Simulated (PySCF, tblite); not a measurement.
**C4H6BF3O2: geometry, infrared bands and NMR shifts**

Aim: predict the infrared bands and NMR shifts of C4H6BF3O2 (`CB1OC[C@H](C(F)(F)F)O1`).

The runs use tblite 0.8.0 and PySCF 2.14.0, with density-fitted response routines of our own; the level of theory stands in each step. All values are computed, except where a source is named. Atoms count from 0, in the outputs and in this text.

### Step 1. The starting structure

16 atoms, charge 0, multiplicity 1; geometry from: force field or distance geometry start.

Bonds of the start (Å): C0–B1 1.60, B1–O2 1.48, O2–C3 1.40, C3–C4 1.51, C4–C5 1.50, C5–F6 1.39, C5–F7 1.36, C5–F8 1.39, C4–O9 1.38, O9–B1 1.46, C0–H10 1.12, C0–H11 1.11, C0–H12 1.10, C3–H13 1.10, C3–H14 1.11, C4–H15 1.11.

### Step 2. Relaxing the molecule with GFN2-xTB

The job: settings as JSON, then the geometry in Å.

```
{"job": {"kind": "relax", "xc": "GFN2-xTB", "basis": "xTB"}, "charge": 0, "multiplicity": 1}
C      2.688200     0.571800    -0.341800
B      1.278700    -0.184900    -0.466300
O      0.919500    -1.198000     0.555000
C     -0.477500    -1.235500     0.504200
C     -0.800600     0.184000     0.115700
C     -2.262000     0.408400    -0.158900
F     -2.481500     1.735900    -0.524200
F     -2.800300    -0.448500    -1.064600
F     -2.901400     0.208300     1.061800
O      0.013800     0.333100    -0.991300
H      2.766400     0.894200     0.725600
H      2.697800     1.443600    -1.029900
H      3.509600    -0.119900    -0.566800
H     -0.766800    -1.949000    -0.280300
H     -0.919000    -1.462000     1.492100
H     -0.472600     0.827500     0.958200
```

Launch:

```
$ OMP_NUM_THREADS=1 python probes_run.py task.json out
```

One launch serves the whole session: the jobs run in the order shown.

What it wrote:

```text
step      E/eV     max force
  0    -958.79654    2.667
  1    -959.17094    1.346
  2    -959.33469    1.094
  3    -959.38503    0.703
  4    -959.44228    0.491
  5    -959.46627    0.537
  6    -959.52684    0.623
  7    -959.55963    0.624
  8    -959.59451    0.559
  9    -959.62303    0.510
 10    -959.65785    0.435
 11    -959.69592    0.478
 12    -959.73258    0.459
 13    -959.76305    0.522
 14    -959.79266    0.481
 15    -959.82210    0.456
 16    -959.85264    0.446
 17    -959.88549    0.413
 18    -959.91833    0.485
 19    -959.94685    0.381
 20    -959.96722    0.428
 21    -959.97334    0.575
 22    -959.99622    0.318
 23    -960.01161    0.274
 24    -960.03116    0.233
 25    -960.03942    0.235
 26    -960.04564    0.208
 27    -960.05130    0.173
 28    -960.05642    0.168
 29    -960.06047    0.194
 30    -960.06380    0.169
 31    -960.06694    0.160
 32    -960.07098    0.162
 33    -960.07579    0.175
 34    -960.08034    0.173
 35    -960.08428    0.200
 36    -960.08889    0.220
 37    -960.09523    0.255
 38    -960.10436    0.307
 39    -960.11238    0.189
 40    -960.11752    0.124
 41    -960.12030    0.136
 42    -960.12311    0.138
 43    -960.12524    0.108
 44    -960.12674    0.082
 45    -960.12779    0.086
 46    -960.12885    0.090
 47    -960.12979    0.068
 48    -960.13057    0.061
 49    -960.13125    0.066
 50    -960.13215    0.073
 51    -960.13349    0.101
 52    -960.13527    0.102
 53    -960.13702    0.105
 54    -960.13870    0.115
 55    -960.14053    0.123
 56    -960.14282    0.119
 57    -960.14484    0.124
 58    -960.14654    0.097
 59    -960.14740    0.076
 60    -960.14820    0.073
 61    -960.14905    0.077
 62    -960.14996    0.071
 63    -960.15054    0.064
 64    -960.15091    0.045
 65    -960.15124    0.042
 66    -960.15160    0.046
 67    -960.15189    0.050
 68    -960.15212    0.043
 69    -960.15230    0.042
 70    -960.15255    0.044
 71    -960.15288    0.049
 72    -960.15322    0.042
 73    -960.15349    0.046
 74    -960.15377    0.044
 75    -960.15412    0.045
 76    -960.15449    0.044
 77    -960.15472    0.027
 78    -960.15483    0.025
 79    -960.15491    0.025
 80    -960.15502    0.029
 81    -960.15516    0.030
 82    -960.15531    0.032
 83    -960.15546    0.037
 84    -960.15564    0.038
 85    -960.15585    0.039
 86    -960.15604    0.033
 87    -960.15618    0.031
 88    -960.15627    0.033
 89    -960.15637    0.027
 90    -960.15645    0.022
 91    -960.15650    0.012
 92    -960.15652    0.009
```

Step by step: (not every step is listed)

```tsv
step	energy from step 0 (eV)	largest force (eV/Å)
0	0.0000	2.6670
1	-0.3744	1.3463
2	-0.5381	1.0940
3	-0.5885	0.7028
4	-0.6457	0.4910
5	-0.6697	0.5368
6	-0.7303	0.6230
7	-0.7631	0.6237
8	-0.7980	0.5592
15	-1.0256	0.4557
22	-1.1997	0.3184
29	-1.2639	0.1943
36	-1.2923	0.2198
43	-1.3287	0.1077
50	-1.3356	0.0730
57	-1.3483	0.1241
64	-1.3544	0.0452
71	-1.3563	0.0488
78	-1.3583	0.0249
85	-1.3593	0.0385
87	-1.3596	0.0314
88	-1.3597	0.0329
89	-1.3598	0.0267
90	-1.3599	0.0215
91	-1.3600	0.0116
92	-1.3600	0.0088
```

Close pairs (by a distance rule), those that changed most:

```tsv
bond	before (Å)	after (Å)	change (Å)
B1–O2	1.483	1.361	-0.122
B1–O9	1.464	1.380	-0.084
C5–F6	1.394	1.334	-0.060
C5–F8	1.392	1.346	-0.047
C3–C4	1.507	1.552	+0.045
C0–B1	1.605	1.573	-0.031
C0–H10	1.118	1.087	-0.031
C4–C5	1.504	1.532	+0.029
```

The next job starts from the end point, and lists it.

### Step 3. Vibrational analysis with GFN2-xTB

The job: settings as JSON, then the geometry in Å.

```
{"job": {"kind": "ir", "xc": "GFN2-xTB", "basis": "xTB"}, "charge": 0, "multiplicity": 1}
C      2.615518     0.454804    -0.628691
B      1.204628     0.045502    -0.065643
O      0.832945    -1.221332     0.265320
C     -0.485255    -1.221878     0.752245
C     -0.935290     0.259828     0.647066
C     -2.078858     0.424056    -0.359561
F     -2.472000     1.692483    -0.485387
F     -1.751216    -0.013152    -1.578468
F     -3.160840    -0.278445     0.023743
O      0.190324     0.948514     0.181940
H      3.197626     0.965203     0.134238
H      2.519700     1.141025    -1.464555
H      3.180955    -0.411921    -0.953604
H     -1.100382    -1.883770     0.135163
H     -0.491766    -1.578953     1.785845
H     -1.273686     0.686978     1.598938
```

What it wrote:

```text
mode    cm-1     km/mol
  1      -8.5      0.40
  2      49.2      0.30
  3      60.9      0.80
  4     138.1      1.51
  5     199.3      4.31
  6     237.2      0.85
  7     240.6      2.12
  8     325.7      6.28
  9     379.4      5.19
 10     460.2      1.92
 11     472.4     29.54
 12     513.8      4.20
 13     576.0     11.19
 14     616.4     43.87
 15     748.4      8.02
 16     796.8      9.72
 17     833.5      3.59
 18     846.2     10.78
 19     889.7     87.52
 20     970.4     31.36
 21    1020.2     25.06
 22    1058.9     65.24
 23    1067.4    309.31
 24    1087.0     42.09
 25    1099.3    205.97
 26    1132.2    384.27
 27    1163.6     30.89
 28    1190.2    109.06
 29    1227.4     28.41
 30    1255.9    118.51
 31    1283.3    115.73
 32    1306.9    109.88
 33    1382.8     50.74
 34    1465.2      3.52
 35    1472.3      4.28
 36    1475.8      2.40
 37    2920.1     13.49
 38    2941.2     21.66
 39    2957.7     19.67
 40    3039.6     12.89
 41    3058.8      8.49
 42    3072.0     14.67
```

Which atoms move in the most intense modes:

```tsv
cm⁻¹	km/mol	atoms
890	87.5	H10 34 %, H11 21 %, B1 20 %, C0 18 %
1067	309.3	C5 61 %, F8 17 %
1099	206.0	C5 54 %, F6 15 %
1132	384.3	B1 45 %, O9 13 %, O2 10 %
1190	109.1	C5 53 %, H15 17 %
1256	118.5	B1 37 %, H14 18 %, H15 11 %
1283	115.7	H15 43 %, C4 22 %, B1 16 %
1307	109.9	H13 27 %, H14 23 %, B1 21 %, O2 12 %
```

### Step 4. Nuclear shieldings: PBE0/pcSseg-1

Same as in step 3 but for these lines:

```diff
@@ -1,2 +1,2 @@
-{"job": {"kind": "ir", "xc": "GFN2-xTB", "basis": "xTB"}, "charge": 0, "multiplicity": 1}
+{"job": {"kind": "nmr", "xc": "PBE0", "basis": "pcSseg-1"}, "charge": 0, "multiplicity": 1}
 C      2.615518     0.454804    -0.628691
```

Level: GIAO PBE0/pcSseg-1 NMR shielding, non-relativistic, gas phase.

What it wrote:

```text
coarse grid: 14584 points
cycle   1  E = -629.9418841379  dE =  1.753e+00  |g| = 1.155e+00  |ddm| = 3.509e+00
cycle   2  E = -629.6778223120  dE =  2.641e-01  |g| = 1.739e+00  |ddm| = 1.660e+00
cycle   3  E = -630.1707355223  dE = -4.929e-01  |g| = 8.815e-02  |ddm| = 1.071e+00
cycle   4  E = -630.1719590210  dE = -1.223e-03  |g| = 4.672e-02  |ddm| = 8.518e-02
cycle   5  E = -630.1724235592  dE = -4.645e-04  |g| = 1.005e-02  |ddm| = 3.363e-02
cycle   6  E = -630.1724373084  dE = -1.375e-05  |g| = 4.237e-03  |ddm| = 7.441e-03
cycle   7  E = -630.1724403395  dE = -3.031e-06  |g| = 5.373e-04  |ddm| = 2.593e-03
final grid: 145504 points
cycle   8  E = -630.2698089130  dE = -5.532e-05  |g| = 1.218e-02  |ddm| = 2.871e-02
cycle   9  E = -630.2697826162  dE =  2.630e-05  |g| = 1.750e-02  |ddm| = 1.661e-02
cycle  10  E = -630.2698363420  dE = -5.373e-05  |g| = 1.065e-03  |ddm| = 9.835e-03
cycle  11  E = -630.2698365825  dE = -2.404e-07  |g| = 2.230e-04  |ddm| = 9.610e-04
cycle  12  E = -630.2698365916  dE = -9.138e-09  |g| = 7.971e-05  |ddm| = 1.789e-04
cycle  13  E = -630.2698365924  dE = -8.313e-10  |g| = 2.720e-05  |ddm| = 5.526e-05
converged SCF energy = -630.2698365924

GIAO shielding tensors (ppm)
atom      isotropic    diamagn.    paramagn.     s11        s22        s33       span
  0 C      193.004     253.285     -60.282    184.832    194.507    199.671     14.839
  1 B       65.667     197.679    -132.012     39.743     74.259     82.999     43.257
  2 O      201.458     393.640    -192.183     70.381    252.123    281.869    211.487
  3 C      116.777     247.799    -131.023     80.148    105.868    164.313     84.165
  4 C      106.702     248.824    -142.122     79.388    101.228    139.490     60.101
  5 C       53.418     244.986    -191.568     48.744     53.889     57.622      8.877
  6 F      261.926     471.511    -209.585    179.203    263.985    342.589    163.386
  7 F      277.421     476.288    -198.867    197.242    279.794    355.229    157.987
  8 F      264.460     471.689    -207.229    180.290    265.238    347.853    167.563
  9 O      200.758     395.823    -195.066     92.096    244.057    266.121    174.025
 10 H       31.389      29.273       2.115     27.052     28.439     38.675     11.623
 11 H       31.272      30.643       0.629     26.527     29.420     37.870     11.343
 12 H       31.284      29.670       1.614     26.461     29.314     38.078     11.617
 13 H       27.110      29.910      -2.800     22.918     27.490     30.921      8.003
 14 H       27.127      29.381      -2.254     22.511     26.228     32.641     10.130
 15 H       26.906      29.769      -2.863     24.087     25.689     30.942      6.855
```

Wall time 38 s (1 thread of Intel Xeon Platinum 8375C at 2.90GHz, shared host); peak memory 0.92 GiB.

The references, computed at this level on geometries of the same kind, shield at (ppm): 1H TMS 31.72, 13C TMS 186.9, 19F CFCl3 170.9, 17O H2O 336.1, 11B BF3·OEt2 100.1. Their shielding less the atom's gives the shift. The references are single molecules in the gas phase, so shifts against H2O, NH3, PH3, H3PO4 or CFCl3 are not on the usual liquid scales and can be off by tens of ppm. Atoms listed in one row are averaged.

```tsv
atoms	environment	σ (ppm)	δ (ppm)	δ scaled to CDCl3
C5	CF3 carbon	53.4	133.5	128.4
C4	sp3 CH bonded to O	106.7	80.2	76.4
C3	sp3 CH2 bonded to O	116.8	70.1	66.6
C0	methyl carbon bonded to B	193.0	-6.1	-7.8
H15	hydrogen on an sp3 CH bonded to O	26.91	4.81	4.64
H13	hydrogen on an sp3 CH2 bonded to O	27.11	4.61	4.45
H14	hydrogen on an sp3 CH2 bonded to O	27.13	4.59	4.43
H10, H11, H12	hydrogen on a methyl carbon bonded to B	31.31	0.40	0.48
B1	boron bonded to C, 2 O, in a 5-membered ring	65.7	34.4	–
O9	oxygen bonded to C, B, in a 5-membered ring	200.8	135.3	–
O2	oxygen bonded to C, B, in a 5-membered ring	201.5	134.6	–
F6, F7, F8	fluorine of a CF3 group	267.9	-97.0	–
```

The scaled column applies a straight-line fit of computed shieldings to shifts measured in CDCl3, and one for carbons that bear F (root-mean-square error 0.16 ppm for H, 1.9 ppm for C).

Charges from the same density, by scheme (e):

```tsv
atoms	Mulliken	IAO	Hirshfeld	ESP fit
C0	-0.52	-0.60	-0.19	-0.90
B1	0.60	0.51	0.25	0.91
O2	-0.48	-0.40	-0.18	-0.50
C3	0.10	-0.08	0.00	0.06
C4	-0.08	0.02	0.02	-0.02
C5	0.82	0.80	0.25	0.40
F6, F7, F8	-0.27	-0.28	-0.09	-0.15
O9	-0.48	-0.41	-0.19	-0.48
```

Mayer bond orders: C0–B1 1.06, B1–O2 1.16, O2–C3 0.90, C3–C4 1.01, C4–C5 0.95, C5–F6 1.02, C5–F7 1.00, C5–F8 0.99, C4–O9 0.92, O9–B1 1.09.

Ring of atoms B1, O2, C3, C4, O9: NICS(0) -5.9, NICS(1) -2.6, NICS(1)zz -5.2 ppm (means of both faces).

### Step 5. Summary of results

```
                                                                 quantity                        value
                                strongest single infrared mode (GFN2-xTB)        1132 cm⁻¹, 384 km/mol
                                             zero-point energy (GFN2-xTB)                67.2 kcal/mol
                                   13C shifts against TMS (PBE0/pcSseg-1)  133.5, 80.2, 70.1, -6.1 ppm
   1H shifts against TMS (PBE0/pcSseg-1, means over atoms taken as alike)   4.81, 4.61, 4.59, 0.40 ppm
                              11B shifts against BF3·OEt2 (PBE0/pcSseg-1)                     34.4 ppm
                                   17O shifts against H2O (PBE0/pcSseg-1)             135.3, 134.6 ppm
19F shifts against CFCl3 (PBE0/pcSseg-1, means over atoms taken as alike)                    -97.0 ppm
```

Relaxing lowered the energy by 1.360 eV in 92 steps; the close pair that moved most is B1–O2, from 1.483 to 1.361 Å. The lowest mode is slightly imaginary (8i cm⁻¹), a soft motion within the noise of the Hessian, so the minimum is not strictly shown. The strongest single mode, at 1132 cm⁻¹, has its largest shares on B1, O9 and O2 (the list is cut at 3 atoms). Unscaled tight-binding wavenumbers are off by several per cent, some by more. Its intensities can rank the bands wrongly. The most deshielded hydrogen is H15 (hydrogen on an sp3 CH bonded to O), at 4.81 ppm: its carbon carries O, hence the downfield position. At PBE0/pcSseg-1: Shielding is most anisotropic at O2 (span 211 ppm, paramagnetic term -192 ppm).
